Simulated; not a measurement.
# Ra in [Rn] 7s1.75 6d0.25: an all-electron calculation

Aim: the levels, the sizes of the orbitals and the parts of the energy of neutral radium.

Program: a radial shooting solver on a logarithmic mesh, Libxc functionals. Level of theory: Dirac Kohn-Sham, RPBE, spin-unpolarised, spherical densities, finite nucleus; open shells are shared between the two j in proportion to 2j + 1. These are calculated values, not measurements, unless marked.

## (1) The atom as given

```
element            : radium (Z = 88)
charge             : 0
electrons          : 88
configuration      : [Rn] 7s1.75 6d0.25
nuclear rms radius : 5.7211 fm
```

In the logs a row gives level, spin channel, occupation and eigenvalue; Etot, Ekin, Encl (electron-nucleus), Eh (Hartree) and Exc are energies, all in hartree; err is the last residual, it the number of iterations.

## (2) The calculation

Settings of this run:

```text
Z 88
configuration [Rn] 7s1.75 6d0.25
relativity Dirac
functional rpbe,pbe
spin unpolarised
j_filling average
nucleus finite rms 5.7211 fm
c 137.035999084
```

Log:

```text
1s1/2   1   2.0000       -3818.36706406
2s1/2   1   2.0000        -701.06599289
2p1/2   1   2.0000        -675.48269592
2p3/2   1   4.0000        -562.48769065
3s1/2   1   2.0000        -173.86692918
3p1/2   1   2.0000        -162.14782371
3p3/2   1   4.0000        -136.42715793
3d3/2   1   4.0000        -117.39605207
3d5/2   1   6.0000        -112.06145117
4s1/2   1   2.0000         -42.64167181
4p1/2   1   2.0000         -37.41584940
4p3/2   1   4.0000         -30.86913924
4d3/2   1   4.0000         -22.41369476
4d5/2   1   6.0000         -21.19727287
4f5/2   1   6.0000         -10.13101527
4f7/2   1   8.0000          -9.82857348
5s1/2   1   2.0000          -8.85292806
5p1/2   1   2.0000          -6.90820521
5p3/2   1   4.0000          -5.47430590
5d3/2   1   4.0000          -2.64567841
5d5/2   1   6.0000          -2.44194432
6s1/2   1   2.0000          -1.26988172
6p1/2   1   2.0000          -0.75699750
6p3/2   1   4.0000          -0.55108967
7s1/2   1   1.7500          -0.11656191
6d3/2   1   0.1000          -0.04976599
6d5/2   1   0.1500          -0.04148286
Etot -25039.353002827993
Ekin 29961.196815315332
Encl -64009.15664319192
Eh 9450.79003470789
Exc -442.1832096592925
err 5.75827370360703e-09
it 15
```

## (3) Orbitals and density

From the orbitals of this run (lengths in bohr):

```csv
level,occupation,energy (eV),<r>,outermost maximum (interpolated),90 % within,nodes
1s1/2,2,-103903,0.01457,0.00878,0.0269,0
2s1/2,2,-19077.0,0.06046,0.0519,0.0953,1
2p1/2,2,-18380.8,0.04921,0.0374,0.0829,0
2p3/2,4,-15306.1,0.05890,0.0459,0.0957,0
3s1/2,2,-4731.2,0.1572,0.146,0.232,2
3p1/2,2,-4412.3,0.1480,0.136,0.224,1
3p3/2,4,-3712.4,0.1655,0.152,0.248,1
3d3/2,4,-3194.5,0.1431,0.118,0.223,0
3d5/2,6,-3049.3,0.1484,0.122,0.229,0
4s1/2,2,-1160.3,0.3438,0.327,0.493,3
4p1/2,2,-1018.1,0.3430,0.323,0.497,2
4p3/2,4,-839.99,0.3785,0.356,0.547,2
4d3/2,4,-609.91,0.3778,0.345,0.561,1
4d5/2,6,-576.81,0.3888,0.355,0.576,1
4f5/2,6,-275.68,0.3850,0.306,0.602,0
4f7/2,8,-267.45,0.3906,0.310,0.610,0
5s1/2,2,-240.90,0.7328,0.690,1.04,4
5p1/2,2,-187.98,0.7683,0.714,1.10,3
5p3/2,4,-148.96,0.8494,0.787,1.21,3
5d3/2,4,-71.993,0.9791,0.868,1.44,2
5d5/2,6,-66.449,1.010,0.893,1.48,2
6s1/2,2,-34.555,1.680,1.52,2.40,5
6p1/2,2,-20.599,1.917,1.69,2.78,4
6p3/2,4,-14.996,2.175,1.90,3.17,4
7s1/2,1.75,-3.172,4.814,4.14,7.08,6
6d3/2,0.1,-1.354,4.255,2.93,6.95,3
6d5/2,0.15,-1.129,4.579,3.13,7.53,3
```

The radial density on a logarithmic grid:

```csv
r (bohr),4πr²ρ (e/bohr)
0.000789,13.06
0.00129,25.42
0.00209,46.69
0.00341,78.28
0.00560,114.2
0.00913,133.3
0.0149,122.9
0.0242,124.0
0.0395,164.8
0.0648,144.9
0.106,152.9
0.172,124.1
0.280,109.3
0.456,67.16
0.744,32.78
1.22,13.24
1.99,5.457
3.24,1.243
5.28,0.4167
8.60,0.05062
```

Radial Coulomb (F) and exchange (G) integrals, eV:

```csv
integral,shells,value
F0,"6d5/2, 6d5/2",5.453
F2,"6d5/2, 6d5/2",2.655
F4,"6d5/2, 6d5/2",1.692
F0,"6d5/2, 6d3/2",5.649
F2,"6d5/2, 6d3/2",2.752
F4,"6d5/2, 6d3/2",1.755
G0,"6d5/2, 6d3/2",5.620
G2,"6d5/2, 6d3/2",2.746
G4,"6d5/2, 6d3/2",1.753
F0,"6d5/2, 7s1/2",5.227
```

X-ray form factor f at sin θ/λ (1/Å): 0.05: 86.17, 0.15: 78.02, 0.25: 69.58, 0.4: 58.87, 0.6: 47.94, 1: 33.40, 1.5: 22.58.

## (4) Results

| quantity | value |
| --- | --- |
| total energy | -25039.3530 hartree |
| exchange-correlation share of it | 1.77 % |
| −T/E | 1.1966 |
| highest occupied level | 6d5/2, -1.129 eV |
| most extended occupied level | 7s1/2, <r> = 4.81 bohr |
| radius at density 0.001 e/bohr³ | 5.48 bohr |
| maxima of the radial density | 4 |

7 principal shells are occupied and 4 maxima appear in the radial density; where shells overlap, one shows as a shoulder or not at all. −T/E is 1.197: with relativity the kinetic term as defined here no longer equals −E. This is not the tabulated ground configuration, so its levels and sizes aren't those of the ground state, and no measured value stands beside it.

Timing: the run behind this took 0.19 s (wall time) on one thread (processor not recorded).
